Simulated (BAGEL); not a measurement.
# A workflow on Si4H10 (SMILES [SiH3][SiH]([SiH3])[SiH3]), part 2 of 2

BAGEL 1.2.2. Earlier steps stand in the parts before.

## (4) Bond 9-3 at 1.711 A: the energy at RI-MP2/def2-SV(P) (density fitting with svp-jkfit) (run 4)

Contents of job.json:

```json
{ "bagel" : [

{
  "title" : "molecule",
  "basis" : "def2-sv_p_.json",
  "df_basis" : "svp-jkfit",
  "angstrom" : true,
  "geometry" : [
    { "atom" : "Si", "xyz" : [   -1.731668,    0.439095,   -1.298917 ] },
    { "atom" : "Si", "xyz" : [   -0.582768,   -0.043995,    0.678363 ] },
    { "atom" : "Si", "xyz" : [    0.978932,    1.640465,    1.110393 ] },
    { "atom" : "Si", "xyz" : [    0.514972,   -2.096595,    0.466783 ] },
    { "atom" : "H", "xyz" : [   -2.733868,   -0.618605,   -1.599437 ] },
    { "atom" : "H", "xyz" : [   -2.432578,    1.747395,   -1.196407 ] },
    { "atom" : "H", "xyz" : [   -0.760708,    0.507175,   -2.424287 ] },
    { "atom" : "H", "xyz" : [   -1.554588,   -0.117835,    1.808633 ] },
    { "atom" : "H", "xyz" : [    2.091010,    1.722300,   -0.187470 ] },
    { "atom" : "H", "xyz" : [    1.730242,    1.355775,    2.362563 ] },
    { "atom" : "H", "xyz" : [    0.307562,    2.961315,    1.244793 ] },
    { "atom" : "H", "xyz" : [    1.259462,   -2.428175,    1.711463 ] },
    { "atom" : "H", "xyz" : [    1.483682,   -2.018825,   -0.659877 ] },
    { "atom" : "H", "xyz" : [   -0.455568,   -3.188255,    0.184353 ] }
  ]
},
{ "title" : "hf" },
{ "title" : "mp2", "ncore" : 20 }

]}
```

The basis set def2-SV(P) is read from a file made from the Basis Set Exchange's data (not shown).

Launch:

```
$ BAGEL_NUM_THREADS=1 BAGEL job.json > job.out
```

The program printed:

```text
* using 1 threads per process

  ===============================================================
  ===============================================================

  *** Geometry ***

  { "atom" : "Si", "xyz" : [     -3.272378,      0.829769,     -2.454597 ] },
  { "atom" : "Si", "xyz" : [     -1.101272,     -0.083139,      1.281920 ] },
  { "atom" : "Si", "xyz" : [      1.849913,      3.100030,      2.098339 ] },
  { "atom" : "Si", "xyz" : [      0.973156,     -3.961990,      0.882092 ] },
  { "atom" : "H", "xyz" : [     -5.166262,     -1.168994,     -3.022498 ] },
  { "atom" : "H", "xyz" : [     -4.596906,      3.302098,     -2.260882 ] },
  { "atom" : "H", "xyz" : [     -1.437530,      0.958422,     -4.581238 ] },
  { "atom" : "H", "xyz" : [     -2.937746,     -0.222676,      3.417821 ] },
  { "atom" : "H", "xyz" : [      3.951436,      3.254675,     -0.354267 ] },
  { "atom" : "H", "xyz" : [      3.269684,      2.562043,      4.464597 ] },
  { "atom" : "H", "xyz" : [      0.581208,      5.596074,      2.352318 ] },
  { "atom" : "H", "xyz" : [      2.380038,     -4.588586,      3.234196 ] },
  { "atom" : "H", "xyz" : [      2.803753,     -3.815026,     -1.246987 ] },
  { "atom" : "H", "xyz" : [     -0.860899,     -6.024929,      0.348377 ] },

  Number of auxiliary basis functions:      692

  Since a DF basis is specified, we compute 2- and 3-index integrals:
    o Being stored without compression. Storage requirement is 0.047 GB

  Number of basis functions:       92
  Number of electrons      :       66

    * METHOD: MOLECULE                             0.32

  *** RHF ***

  === Nuclear Repulsion ===
   327.9525157087

      * DIIS with orbital gradients will be used.

  === RHF iteration (def2-sv_p_.json) ===
      0      -1161.05213913          0.00779996           0.11
      1      -1161.13079039          0.00249226           0.10
      2      -1161.13819175          0.00067638           0.10
      3      -1161.13871497          0.00009425           0.10
      4      -1161.13872964          0.00001584           0.10
      5      -1161.13873014          0.00000401           0.10
      6      -1161.13873018          0.00000108           0.10
      7      -1161.13873018          0.00000020           0.10
      8      -1161.13873018          0.00000006           0.10
      9      -1161.13873018          0.00000001           0.10
     10      -1161.13873018          0.00000000           0.10
    * SCF iteration converged.

    * Permanent dipole moment:
           (    0.161526,     0.040041,    -0.148078) a.u.

    * METHOD: HF                                   1.29

  *** RHF ***

  === Nuclear Repulsion ===
   327.9525157087

      * DIIS with orbital gradients will be used.

  === RHF iteration (def2-sv_p_.json) ===
      0      -1161.13873018          0.00000000           0.10
    * SCF iteration converged.

    * Permanent dipole moment:
           (    0.161526,     0.040041,    -0.148078) a.u.

  === DF-MP2 calculation ===

    * freezing 20 orbitals
    * 3-index integral transformation done
    * assembly done

      MP2 correlation energy:   -0.3339144250      0.03

      MP2 total energy:       -1161.4726446044

    * METHOD: MP2                                  0.25

  ===============================================================
```

Run time: 2.1 s. Hardware: 1 thread of AMD EPYC 9R45 (Zen 5), shared host; peak memory 0.21 GiB.

Runs 5 to 14 aren't shown in full; the table further down has their settings and results.

## (5) Bond 9-3 at 4.166 A: a single-point energy at B3LYP/def2-SV(P) (density fitting with svp-jkfit) (run 15)

Contents of input.json:

```json
{ "bagel": [

{
  "title": "molecule",
  "basis": "def2-sv_p_.json",
  "df_basis": "svp-jkfit",
  "angstrom": true,
  "geometry": [
    { "atom": "Si", "xyz": [   -3.327221,    0.321682,    0.563192 ] },
    { "atom": "Si", "xyz": [   -2.178321,   -0.161408,    2.540472 ] },
    { "atom": "Si", "xyz": [   -0.616621,    1.523052,    2.972502 ] },
    { "atom": "Si", "xyz": [   -1.080581,   -2.214008,    2.328892 ] },
    { "atom": "H", "xyz": [   -4.329421,   -0.736018,    0.262672 ] },
    { "atom": "H", "xyz": [   -4.028131,    1.629982,    0.665702 ] },
    { "atom": "H", "xyz": [   -2.356261,    0.389762,   -0.562178 ] },
    { "atom": "H", "xyz": [   -3.150141,   -0.235248,    3.670742 ] },
    { "atom": "H", "xyz": [    2.091010,    1.722300,   -0.187470 ] },
    { "atom": "H", "xyz": [    0.134689,    1.238362,    4.224672 ] },
    { "atom": "H", "xyz": [   -1.287991,    2.843902,    3.106902 ] },
    { "atom": "H", "xyz": [   -0.336091,   -2.545588,    3.573572 ] },
    { "atom": "H", "xyz": [   -0.111871,   -2.136238,    1.202232 ] },
    { "atom": "H", "xyz": [   -2.051121,   -3.305668,    2.046462 ] }
  ]
},
{ "title": "ks", "xc_func": "b3lyp" },
{ "title": "print", "file": "orbitals.molden", "orbitals": true }

]}
```

The basis set def2-SV(P) is read from a file made from the Basis Set Exchange's data (not shown).

Launch:

```
$ BAGEL_NUM_THREADS=1 BAGEL input.json > input.out
```

The program printed:

```text
* using 1 threads per process

  ===============================================================
  ===============================================================

  *** Geometry ***

  { "atom" : "Si", "xyz" : [     -6.287536,      0.607891,      1.064279 ] },
  { "atom" : "Si", "xyz" : [     -4.116430,     -0.305017,      4.800796 ] },
  { "atom" : "Si", "xyz" : [     -1.165245,      2.878151,      5.617215 ] },
  { "atom" : "Si", "xyz" : [     -2.042002,     -4.183869,      4.400968 ] },
  { "atom" : "H", "xyz" : [     -8.181420,     -1.390872,      0.496378 ] },
  { "atom" : "H", "xyz" : [     -7.612064,      3.080220,      1.257994 ] },
  { "atom" : "H", "xyz" : [     -4.452688,      0.736543,     -1.062362 ] },
  { "atom" : "H", "xyz" : [     -5.952904,     -0.444554,      6.936697 ] },
  { "atom" : "H", "xyz" : [      3.951436,      3.254675,     -0.354267 ] },
  { "atom" : "H", "xyz" : [      0.254525,      2.340165,      7.983473 ] },
  { "atom" : "H", "xyz" : [     -2.433950,      5.374196,      5.871194 ] },
  { "atom" : "H", "xyz" : [     -0.635120,     -4.810464,      6.753072 ] },
  { "atom" : "H", "xyz" : [     -0.211406,     -4.036905,      2.271889 ] },
  { "atom" : "H", "xyz" : [     -3.876057,     -6.246807,      3.867253 ] },

  Number of auxiliary basis functions:      692

  Since a DF basis is specified, we compute 2- and 3-index integrals:
    o Being stored without compression. Storage requirement is 0.047 GB

  Number of basis functions:       92
  Number of electrons      :       66

    * METHOD: MOLECULE                             0.32

  *** Kohn-Sham DFT ***

    * Removing 24338 points whose weight is below 1.00e-10
    * Grid points: 184346

  === Nuclear Repulsion ===
   323.2503529048

       - DIIS with orbital gradients will be used.

  === KS iteration (b3lyp / def2-sv_p_.json) ===
      0      -1114.78201991          0.11028776           0.66
      1      -1052.22255538          0.07108858           0.67
      2      -1109.89478057          0.06621607           0.66
      3      -1160.72474865          0.04068473           0.65
      4      -1162.80815368          0.01949607           0.66
      5      -1162.97844864          0.01252113           0.65
      6      -1162.86706846          0.01713250           0.64
      7      -1163.10770170          0.01202036           0.66
      8      -1163.45377723          0.00387942           0.65
      9      -1163.42571082          0.00523622           0.67
     10      -1163.45788049          0.00363928           0.66
     11      -1163.45478285          0.00385635           0.66
     12      -1163.45796758          0.00362977           0.65
     13      -1163.45683671          0.00371943           0.65
     14      -1163.40771511          0.00596278           0.66
     15      -1163.43474721          0.00512953           0.65
     16      -1163.38864616          0.00629277           0.64
     17      -1163.45886212          0.00371801           0.65
     18      -1163.47358732          0.00198909           0.65
     19      -1163.47912619          0.00013313           0.66
     20      -1163.47914110          0.00005433           0.63
     21      -1163.47913619          0.00007562           0.66
     22      -1163.47914437          0.00000796           0.66
     23      -1163.47914433          0.00000841           0.68
     24      -1163.47914440          0.00000517           0.65
     25      -1163.47914443          0.00000015           0.63
     26      -1163.47914443          0.00000011           0.64
     27      -1163.47914443          0.00000002           0.65
     28      -1163.47914443          0.00000005           0.66
     29      -1163.47914443          0.00000001           0.67
     30      -1163.47914443          0.00000000           0.68
    * SCF iteration converged.

    * Permanent dipole moment:
           (    0.934823,     0.249289,    -0.831662) a.u.

    * METHOD: KS                                  21.28

    * METHOD: PRINT                                0.01

  ===============================================================
```

It took 22 s on 1 thread of AMD EPYC 9R45 (Zen 5), shared host; peak memory 0.83 GiB.

## (6) Overview of the runs

| run | level | frozen core orbitals | partner | energy (Eh) | dipole moment (D) | HOMO energy (eV) | LUMO energy (eV) | wall time |
| --- | --- | --- | --- | --- | --- | --- | --- | --- |
| 1 | B3LYP/def2-SV(P) (density fitting with svp-jkfit) | – | bond 9-3 at 1.265 A | -1163.644374 | 0.10 | -7.83 | -0.16 | 14 s |
| 2 | RI-MP2/def2-SV(P) (density fitting with svp-jkfit) | 20 | bond 9-3 at 1.488 A | -1161.484209 | – | – | – | 2.2 s |
| 3 | B3LYP/def2-SV(P) (density fitting with svp-jkfit) | – | bond 9-3 at 1.488 A | -1163.670310 | 0.15 | -7.86 | -0.16 | 13 s |
| 4 | RI-MP2/def2-SV(P) (density fitting with svp-jkfit) | 20 | bond 9-3 at 1.711 A | -1161.472645 | – | – | – | 2.1 s |
| 5 | B3LYP/def2-SV(P) (density fitting with svp-jkfit) | – | bond 9-3 at 1.711 A | -1163.659384 | 0.45 | -7.90 | -0.29 | 13 s |
| 6 | RI-MP2/def2-SV(P) (density fitting with svp-jkfit) | 20 | bond 9-3 at 2.009 A | -1161.438541 | – | – | – | 2.1 s |
| 7 | B3LYP/def2-SV(P) (density fitting with svp-jkfit) | – | bond 9-3 at 2.009 A | -1163.627201 | 0.92 | -7.91 | -1.11 | 14 s |
| 8 | RI-MP2/def2-SV(P) (density fitting with svp-jkfit) | 20 | bond 9-3 at 2.381 A | -1161.393891 | – | – | – | 2.1 s |
| 9 | B3LYP/def2-SV(P) (density fitting with svp-jkfit) | – | bond 9-3 at 2.381 A | -1163.584929 | 1.49 | -7.41 | -2.31 | 14 s |
| 10 | RI-MP2/def2-SV(P) (density fitting with svp-jkfit) | 20 | bond 9-3 at 2.827 A | -1161.350466 | – | – | – | 2.2 s |
| 11 | B3LYP/def2-SV(P) (density fitting with svp-jkfit) | – | bond 9-3 at 2.827 A | -1163.543438 | 2.09 | -6.77 | -3.32 | 14 s |
| 12 | RI-MP2/def2-SV(P) (density fitting with svp-jkfit) | 20 | bond 9-3 at 3.422 A | -1161.313158 | – | – | – | 2.4 s |
| 13 | B3LYP/def2-SV(P) (density fitting with svp-jkfit) | – | bond 9-3 at 3.422 A | -1163.505771 | 2.71 | -6.23 | -4.12 | 18 s |
| 14 | RI-MP2/def2-SV(P) (density fitting with svp-jkfit) | 20 | bond 9-3 at 4.166 A | -1161.295840 | – | – | – | 2.4 s |
| 15 | B3LYP/def2-SV(P) (density fitting with svp-jkfit) | – | bond 9-3 at 4.166 A | -1163.479144 | 3.24 | -5.88 | -4.63 | 22 s |

## (7) Outcome

This closing draws on all 2 parts.

| quantity | value |
| --- | --- |
| bond 9-3 at 4.166 A, run 15: total energy | -1163.47914 Eh |
| bond 9-3 at 4.166 A, run 15: dipole moment | 3.24 D |
| bond 9-3 at 4.166 A, run 15: HOMO energy | -5.88 eV |
| bond 9-3 at 4.166 A, run 15: LUMO energy | -4.63 eV |
| bond 9-3 at 4.166 A, run 15: HOMO–LUMO gap | 1.25 eV |

**Reading.** In runs 10, 11, 12, 13, 14, 15 a closed-shell determinant meets a far-stretched bond, which it describes badly. All runs together took 2.3 min, the longest 22 s.
